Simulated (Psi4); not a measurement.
# A workflow on CH5GaO (SMILES C[O][GaH2])

We compute a geometry optimisation (singlet CH5GaO, CAM-B3LYP/def2-SVPD), then the energy (doublet CH5GaO+, UCAM-B3LYP/def2-SVPD), then a geometry optimisation (doublet CH5GaO+, UCAM-B3LYP/def2-SVPD), then the energy (doublet CH5GaO−, UCAM-B3LYP/def2-SVPD), then a geometry optimisation (doublet CH5GaO−, UCAM-B3LYP/def2-SVPD) of CH5GaO. 

The calculation is run with Psi4 1.11.

### 1 The system as given

The species is CH5GaO (8 atoms), meant as a singlet with charge 0. SMILES: `C[O][GaH2]`. The coordinates come from a PBE0-D4/def2-TZVP relaxation. The run starts from this shape.

Bond lengths: C1–O2 1.402 Å, O2–Ga3 1.782 Å, C1–H4 1.096 Å, C1–H5 1.099 Å, C1–H6 1.096 Å, Ga3–H7 1.565 Å, Ga3–H8 1.555 Å. Angles: C1–O2–Ga3 123.8°, O2–C1–H4 110.0°, O2–C1–H5 113.2°, O2–C1–H6 110.0°, O2–Ga3–H7 115.8°, O2–Ga3–H8 113.9°, H4–C1–H5 107.8°, H4–C1–H6 107.8°, H5–C1–H6 107.8°, H7–Ga3–H8 130.3°.

### 2 A geometry optimisation at CAM-B3LYP/def2-SVPD (density fitting) (run 1)

Input file input.dat:

```
memory 1600 MB

molecule m {
  0 1
  C     -0.616800     0.972600    -0.422900
  O     -0.705300    -0.273500     0.213500
  Ga     0.703200    -1.302000     0.579300
  H     -1.200200     0.962000    -1.350600
  H      0.414200     1.256200    -0.676600
  H     -1.030600     1.754200     0.224300
  H      2.093900    -0.732800     0.142900
  H      0.341700    -2.636700     1.290100
  symmetry c1
}

set {
  basis def2-SVPD
}

E, wfn = optimize('cam-b3lyp', return_wfn=True)
```

Command:

```bash
$ psi4 input.dat output.dat -n 1
```

output.dat:

```text
Psi4 1.11 release

gradient() will perform analytic gradient computation.

   => Loading Basis Set <=

    Name: DEF2-SVPD
    Role: ORBITAL
    Keyword: BASIS

         ---------------------------------------------------------
                                   SCF
                              RKS Reference
                        1 Threads,   1525 MiB Core
         ---------------------------------------------------------

  ==> Geometry <==

    Molecular point group: c1
    Full point group: C1

    Geometry (in Angstrom), charge = 0, multiplicity = 1:

       Center              X                  Y                   Z               Mass
    ------------   -----------------  -----------------  -----------------  -----------------
         C           -0.915050382877     1.775240236661    -0.794575640001    12.000000000000
         O           -1.003550382877     0.529140236661    -0.158175640001    15.994914619570
         GA           0.404949617123    -0.499359763339     0.207624359999    68.925573500000
[... 4 lines of this table left out ...]
         H            0.043449617123    -1.834059763339     0.918424359999     1.007825032230

  Running in c1 symmetry.

  Rotational constants: A =      1.27825  B =      0.13378  C =      0.12392 [cm^-1]
  Rotational constants: A =  38320.85908  B =   4010.75428  C =   3715.12425 [MHz]
  Nuclear repulsion =  184.254938676774685

  Charge       = 0
  Multiplicity = 1
  Electrons    = 50
  Nalpha       = 25
  Nbeta        = 25

  ==> Algorithm <==

  SCF Algorithm Type is DF.
  DIIS enabled.
  MOM disabled.
  Fractional occupation disabled.
  Guess Type is SAD.
  Energy threshold   = 1.00e-08
  Density threshold  = 1.00e-08
  Integral threshold = 1.00e-12

  ==> Primary Basis <==

  Basis Set: DEF2-SVPD
    Blend: DEF2-SVPD
    Number of shells: 51
    Number of basis functions: 121
    Number of Cartesian functions: 129
    Spherical Harmonics?: true
    Max angular momentum: 2

  ==> DFT Potential <==

   => LibXC <=

    Version 7.1.2

   => Composite Functional: CAM-B3LYP <=

    CAM-B3LYP Hyb-GGA Exchange-Correlation Functional

    Deriv               =              1
    GGA                 =           TRUE
    Meta                =          FALSE

    Exchange Hybrid     =           TRUE
    MP2 Hybrid          =          FALSE

   => Exchange Functionals <=

    0.3500         Becke 88 [omega = 0.3300]
    0.4600   Short-range recipe for B88 functional - erf [omega = 0.3300]

   => Exact (HF) Exchange <=

    0.4600            HF,LR [omega = 0.3300]
    0.1900               HF

   => Correlation Functionals <=

    0.1900   Vosko, Wilk & Nusair (VWN5)
    0.8100   Lee, Yang & Parr

   => LibXC Density Thresholds  <==

    XC_HYB_GGA_XC_CAM_B3LYP:  1.00E-14

   => Molecular Quadrature <=

    Radial Scheme          =       TREUTLER
    Pruning Scheme         =           NONE
    Nuclear Scheme         =       TREUTLER

    Blocking Scheme        =         OCTREE
    BS radius alpha        =              1
    Pruning alpha          =              1
    Radial Points          =             75
    Spherical Points       =            302
    Total Points           =         174382
    Total Blocks           =           1354
    Max Points             =            256
    Max Functions          =            120
    Weights Tolerance      =       1.00E-15

   => Loading Basis Set <=

    Name: (DEF2-SVPD AUX)
    Role: JKFIT
    Keyword: DF_BASIS_SCF

  ==> Integral Setup <==

  DFHelper Memory: AOs need 0.171 GiB; user supplied 0.604 GiB.
  SCF_SUBTYPE=INCORE selected. In-core MEM_DF algorithm will be used.
  Using in-core AOs.

  ==> MemDFJK: Density-Fitted J/K Matrices <==

    J tasked:                   Yes
    K tasked:                   Yes
    wK tasked:                  Yes
    Omega:                3.300E-01
    Memory [MiB]:               618
    Algorithm:                 Core
    Schwarz Cutoff:           1E-12
    Mask sparsity (%):       0.7786
    Fitting Condition:        1E-10

   => Auxiliary Basis Set <=

  Basis Set: (DEF2-SVPD AUX)
    Blend: DEF2-UNIVERSAL-JKFIT
    Number of shells: 140
    Number of basis functions: 508
    Number of Cartesian functions: 653
    Spherical Harmonics?: true
    Max angular momentum: 5

  Cached 100.0% of DFT collocation blocks in 0.513 [GiB].

  Minimum eigenvalue in the overlap matrix is 3.0230558397E-04.
  Reciprocal condition number of the overlap matrix is 3.5184795750E-05.
    Using symmetric orthogonalization.

  ==> Pre-Iterations <==

  SCF Guess: Superposition of Atomic Densities via on-the-fly atomic UHF (no occupation information).

   -------------------------
    Irrep   Nso     Nmo
   -------------------------
     A        121     121
   -------------------------
    Total     121     121
   -------------------------

  ==> Iterations <==

                           Total Energy        Delta E     RMS |[F,P]|

[... 2 lines left out ...]
   @DF-RKS iter   2: -1992.42712063357476    4.67216e+01   7.65762e-02 DIIS/ADIIS
[... 3 lines left out ...]
   @DF-RKS iter   6: -2040.93067115133795   -2.82731e-03   1.88411e-04 DIIS/ADIIS
[... 3 lines left out ...]
   @DF-RKS iter  10: -2040.93086059387497   -3.67568e-08   4.51287e-07 DIIS
[... 3 lines left out ...]
  Energy and wave function converged.
[... 37 lines left out ...]
    One-Electron Energy =               -3208.0693675653315040
[... 3 lines left out ...]
    VV10 Nonlocal Energy =                  0.0000000000000000
[... 17 lines left out ...]
 Dipole Z            :          3.3474030           -3.4483382           -0.1009352
[... 129 lines left out ...]
	   Step    Total Energy     Delta E     Max Force     RMS Force      Max Disp      RMS Disp   ~
[... 142 lines left out ...]
   @DF-RKS iter   0: -2040.91619819086668   -2.04092e+03   5.16708e-04
[... 3 lines left out ...]
   @DF-RKS iter   4: -2040.93102924364280   -1.21106e-06   4.68139e-06 DIIS
[... 3 lines left out ...]
   @DF-RKS iter   8: -2040.93102938385164   -4.27463e-11   1.43877e-08 DIIS
[... 14 lines left out ...]
  @DF-RKS Final Energy: -2040.93102938386596
[... 6 lines left out ...]
    DFT Exchange-Correlation Energy =     -70.0958259416569405
[... 17 lines left out ...]
 Dipole X            :          3.9903991           -3.5212943            0.4691048
[... 92 lines left out ...]
	                                 ==> Convergence Check <==
[... 78 lines left out ...]
    Weights Tolerance      =       1.00E-15
[... 23 lines left out ...]
   @DF-RKS iter   2: -2040.93102672632176    1.00087e-05   6.28694e-05 DIIS
[... 3 lines left out ...]
   @DF-RKS iter   6: -2040.93104833483221   -1.68620e-09   1.24111e-07 DIIS
[... 9 lines left out ...]
    Final Occupation by Irrep:
[... 11 lines left out ...]
    Two-Electron Energy =                1052.3035473926688610
[... 3 lines left out ...]
    Total Energy =                      -2040.9310483349440801
[... 59 lines left out ...]
    Weights Tolerance      =       1.00E-15
[... 56 lines left out ...]
	  Convergence Criteria     1.00e-06 *    3.00e-04 *             o    1.20e-03 *             o
[... 92 lines left out ...]
   @DF-RKS iter   1: -2040.93103504034298   -2.50554e-03   4.52295e-05 DIIS
[... 3 lines left out ...]
   @DF-RKS iter   5: -2040.93104966732767   -2.29606e-08   6.75234e-07 DIIS
[... 3 lines left out ...]
   @DF-RKS iter   9: -2040.93104966996225   -6.59384e-12   1.64887e-09 DIIS
[... 17 lines left out ...]
    Nuclear Repulsion Energy =            183.5224935039380796
[... 3 lines left out ...]
    Empirical Dispersion Energy =           0.0000000000000000
[... 17 lines left out ...]
 Dipole Y            :         -7.5750464            7.6589832            0.0839368
[... 93 lines left out ...]
	Measures of convergence in internal coordinates in au.
[... 114 lines left out ...]
                           Total Energy        Delta E     RMS |[F,P]|
[... 4 lines left out ...]
   @DF-RKS iter   3: -2040.93103682744822   -1.74483e-05   3.02311e-06 DIIS
[... 3 lines left out ...]
   @DF-RKS iter   7: -2040.93103698799518   -1.79170e-10   4.45390e-08 DIIS
[... 9 lines left out ...]
    Final Occupation by Irrep:
[... 11 lines left out ...]
    Two-Electron Energy =                1052.2543576002744885
[... 3 lines left out ...]
    Total Energy =                      -2040.9310369880220151
[... 59 lines left out ...]
    Weights Tolerance      =       1.00E-15
[... 56 lines left out ...]
	  Convergence Criteria     1.00e-06 *    3.00e-04 *             o    1.20e-03 *             o
[... 110 lines left out ...]
   @DF-RKS iter   1: -2040.93105059953450    1.36747e-03   3.19586e-05 DIIS
[... 3 lines left out ...]
   @DF-RKS iter   5: -2040.93105815874583   -1.34667e-08   5.01794e-07 DIIS
[... 3 lines left out ...]
  Energy and wave function converged.
[... 18 lines left out ...]
    Virtual:

      26A     -0.013561    27A      0.034472    28A      0.047104
      29A      0.060230    30A      0.078826    31A      0.102042
      32A      0.107675    33A      0.117227    34A      0.121503
[... 28 lines of this table left out ...]
     119A      3.176845   120A      3.333421   121A      3.567223

    Final Occupation by Irrep:
              A
    DOCC [    25 ]
    NA   [    25 ]
    NB   [    25 ]

  @DF-RKS Final Energy: -2040.93105816039747

   => Energetics <=

    Nuclear Repulsion Energy =            183.5175640828531414
    One-Electron Energy =               -3206.6157189804143854
    Two-Electron Energy =                1052.2639526237073824
    DFT Exchange-Correlation Energy =     -70.0968558865434801
    Empirical Dispersion Energy =           0.0000000000000000
    VV10 Nonlocal Energy =                  0.0000000000000000
    Total Energy =                      -2040.9310581603974697

Computation Completed

Properties will be evaluated at   0.000000,   0.000000,   0.000000 [a0]

Properties computed using the SCF density matrix

 Multipole Moments:

 ------------------------------------------------------------------------------------
     Multipole            Electronic (a.u.)      Nuclear  (a.u.)        Total (a.u.)
 ------------------------------------------------------------------------------------

 L = 1.  Multiply by 2.5417464519 to convert [e a0] to [Debye]
 Dipole X            :          4.0325950           -3.5750959            0.4574991
 Dipole Y            :         -7.5997598            7.6795071            0.0797473
 Dipole Z            :          3.3885331           -3.4781260           -0.0895929
 Magnitude           :                                                    0.4729608

 ------------------------------------------------------------------------------------

	total time  =          5 seconds =       0.08 minutes

         ------------------------------------------------------------
                                   SCF GRAD
         ------------------------------------------------------------

  ==> Geometry <==

    Molecular point group: c1
    Full point group: C1

    Geometry (in Angstrom), charge = 0, multiplicity = 1:

       Center              X                  Y                   Z               Mass
    ------------   -----------------  -----------------  -----------------  -----------------
         C           -0.934974875757     1.793692424695    -0.801699752373    12.000000000000
         O           -0.986837432341     0.544008060814    -0.167349940505    15.994914619570
         GA           0.406032451741    -0.506562753563     0.211102586370    68.925573500000
[... 4 lines of this table left out ...]
         H            0.021977023023    -1.829192674476     0.918134260666     1.007825032230

  Nuclear repulsion =  183.517564082853141

   => Molecular Quadrature <=

    Radial Scheme          =       TREUTLER
    Pruning Scheme         =           NONE
    Nuclear Scheme         =       TREUTLER

    Blocking Scheme        =         OCTREE
    BS radius alpha        =              1
    Pruning alpha          =              1
    Radial Points          =             75
    Spherical Points       =            302
    Total Points           =         174420
    Total Blocks           =           1349
    Max Points             =            256
    Max Functions          =            120
    Weights Tolerance      =       1.00E-15

  -Total Gradient:
     Atom            X                  Y                   Z
    ------   -----------------  -----------------  -----------------
       1       -0.000024539728     0.000014533801    -0.000003925368
       2        0.000076370064     0.000001158607    -0.000005920012
       3       -0.000073662034    -0.000077152571     0.000032935813
[... 4 lines of this table left out ...]
       8        0.000031954668    -0.000017096389     0.000010281014

	total time  =          1 seconds =       0.02 minutes

    			-----------------------------------------

    			 OPTKING 3.0: for geometry optimizations

    			        with contributions from

    			-----------------------------------------

	                            ===> Fragment 1 <==

	 Z (Atomic Numbers)          Masses                          Geom
	       6.000000            12.000000         -1.76684645  3.38958744 -1.51499297
	       8.000000            15.994915         -1.86485248  1.02802624 -0.31624555
	      31.000000            68.925573          0.76729013 -0.95726487  0.39892607
[... 4 lines of this table left out ...]
	       1.000000             1.007825          0.04153055 -3.45667319  1.73502230

	 - Coordinate -           - BOHR/RAD -       - ANG/DEG -
	 R(1,2)           =         2.650202           1.402427
	 R(1,4)           =         2.081524           1.101495
	 R(1,5)           =         2.087340           1.104573
[... 18 lines of this table left out ...]
	 D(3,2,1,6)       =        -2.104819        -120.597256

	        --- Internal Coordinate Step in ANG or DEG, aJ/ANG or AJ/DEG ---
	-------------------------------------------------------------------------------
	           Coordinate      Previous         Force          Change          New
	           ----------      --------        ------          ------        ------
	               R(1,2)       1.40243       -0.00003        0.00002       1.40244
	               R(1,4)       1.10149        0.00014        0.00002       1.10152
	               R(1,5)       1.10457        0.00011        0.00001       1.10459
[... 18 lines of this table left out ...]
	           D(3,2,1,6)    -120.59726        0.00000       -0.00069    -120.59795
	-------------------------------------------------------------------------------

	                                 ==> Convergence Check <==

	Measures of convergence in internal coordinates in au.

	Criteria marked as inactive (o), active & met (*), and active & unmet ( ).

	----------------------------------------------------------------------------------------------
	   Step    Total Energy     Delta E     Max Force     RMS Force      Max Disp      RMS Disp
	----------------------------------------------------------------------------------------------
	  Convergence Criteria     1.00e-06 *    3.00e-04 *             o    1.20e-03 *             o
	----------------------------------------------------------------------------------------------
	     6   -2040.93105816   -2.12e-05      7.67e-05 *    2.71e-05 o    5.40e-04 *    1.81e-04 o  ~
	----------------------------------------------------------------------------------------------

Next Geometry in Ang
	Fragment 1 (Ang)

	    C  -0.9349992180   1.7935773964  -0.8016334246
	    O  -0.9871723007   0.5439102003  -0.1672396743
	   Ga   0.4060999459  -0.5063016506   0.2110300117
[... 4 lines of this table left out ...]
	    H   0.0219505850  -1.8289699534   0.9179997096

    Final optimized geometry and variables:
    Molecular point group: c1
    Full point group: C1

    Geometry (in Angstrom), charge = 0, multiplicity = 1:

    C           -0.934974875757     1.793692424695    -0.801699752373
    O           -0.986837432341     0.544008060814    -0.167349940505
    GA           0.406032451741    -0.506562753563     0.211102586370
[... 4 lines of this table left out ...]
    H            0.021977023023    -1.829192674476     0.918134260666

    Psi4 run time: 0:00:40.92

[set-up sections that repeat, and orbital energies of the middle runs, are left out above]
```

The script printed:

```text
Optimizer: Optimization complete!
```

It took 42 s on 1 thread of AMD EPYC 9R45 (Zen 5), shared host; peak memory 1 GiB.

Step by step:

| step | energy from the first frame kept (eV) | largest force (eV/Å) |
| --- | --- | --- |
| 0 | 0.0000 | 0.2366 |
| 1 | -0.0046 | 0.0906 |
| 2 | -0.0051 | 0.0553 |
| 3 | -0.0051 | 0.0474 |
| 4 | -0.0048 | 0.0716 |
| 5 | -0.0054 | 0.0057 |

After the run. Bond lengths: C1–O2 1.402 Å, O2–Ga3 1.785 Å, C1–H4 1.101 Å, C1–H5 1.105 Å, C1–H6 1.101 Å, Ga3–H7 1.558 Å, Ga3–H8 1.548 Å. Angles: C1–O2–Ga3 126.3°, O2–C1–H4 110.1°, O2–C1–H5 112.8°, O2–C1–H6 110.1°, O2–Ga3–H7 115.6°, O2–Ga3–H8 114.0°, H4–C1–H5 108.0°, H4–C1–H6 107.9°, H5–C1–H6 108.0°, H7–Ga3–H8 130.5°.

### 3 The doublet cation: the energy at UCAM-B3LYP/def2-SVPD (density fitting) (run 2)

Input file run.py:

```python
import psi4

psi4.set_memory(1600000000)
psi4.set_num_threads(1)
psi4.core.set_output_file('run.log', False)

m = psi4.geometry("""
1 2
C     -0.636724     0.991052    -0.430024
O     -0.688587    -0.258632     0.204326
Ga     0.704283    -1.309203     0.582778
H     -1.232039     0.969400    -1.356536
H      0.392282     1.294099    -0.693445
H     -1.061268     1.766282     0.227299
H      2.097732    -0.758102     0.155522
H      0.320227    -2.631833     1.289810
units angstrom
symmetry c1
""")

psi4.set_options({
    'basis': 'def2-SVPD',
    'reference': 'uks',
})

e, wfn = psi4.energy('cam-b3lyp', return_wfn=True)
print('E =', round(e, 9))
for k, v in sorted(psi4.core.scalar_variables().items()):
    print(f'{k:45s} {v:18.10f}')
```

Command:

```bash
$ python run.py
```

run.log (excerpt; [...] marks lines left out):

```text
[...]
  Running in c1 symmetry.
[...]
  Nuclear repulsion =  183.517561413581149
[...]
  Multiplicity = 2
[...]
  Nalpha       = 25
  Nbeta        = 24
[...]
    Number of basis functions: 121
[...]
   @DF-UKS iter   1: -2038.84843555129419   -1.74896e+00   2.11863e-02 ADIIS/DIIS
[...]
   @DF-UKS iter  11: -2040.55362652553640   -1.17139e-07   7.12684e-07 DIIS
[...]
   @S^2 Observed:                7.550342489E-01
[...]
  @DF-UKS Final Energy: -2040.55362652553640
   => Energetics <=
    Nuclear Repulsion Energy =            183.5175614135811486
    One-Electron Energy =               -3194.0425030773822073
    Two-Electron Energy =                1039.8709839822358845
    DFT Exchange-Correlation Energy =     -69.8996688439709857
    Empirical Dispersion Energy =           0.0000000000000000
    VV10 Nonlocal Energy =                  0.0000000000000000
    Total Energy =                      -2040.5536265255364015
[...]
```

On the terminal:

```text
E = -2040.553626526
CURRENT ENERGY                                  -2040.5536265255
CURRENT REFERENCE ENERGY                        -2040.5536265255
DD SOLVATION ENERGY                                 0.0000000000
DFT FUNCTIONAL TOTAL ENERGY                     -2040.5536265255
DFT TOTAL ENERGY                                -2040.5536265255
DFT VV10 ENERGY                                     0.0000000000
DFT XC ENERGY                                     -69.8996688440
GRID ELECTRONS ALPHA                               24.9999956458
GRID ELECTRONS BETA                                24.0000054845
GRID ELECTRONS TOTAL                               49.0000011303
NUCLEAR REPULSION ENERGY                          183.5175614136
ONE-ELECTRON ENERGY                             -3194.0425030774
PCM POLARIZATION ENERGY                             0.0000000000
PE ENERGY                                           0.0000000000
SCF ITERATION ENERGY                            -2040.5536265255
SCF ITERATIONS                                     11.0000000000
SCF TOTAL ENERGY                                -2040.5536265255
TWO-ELECTRON ENERGY                              1039.8709839822
XC GRID RADIAL POINTS                              75.0000000000
XC GRID SPHERICAL POINTS                          302.0000000000
XC GRID TOTAL POINTS                           174419.0000000000
```

Wall time 11 s (1 thread of AMD EPYC 9R45 (Zen 5), shared host); peak memory 0.92 GiB.

[end of part 1 of 3]
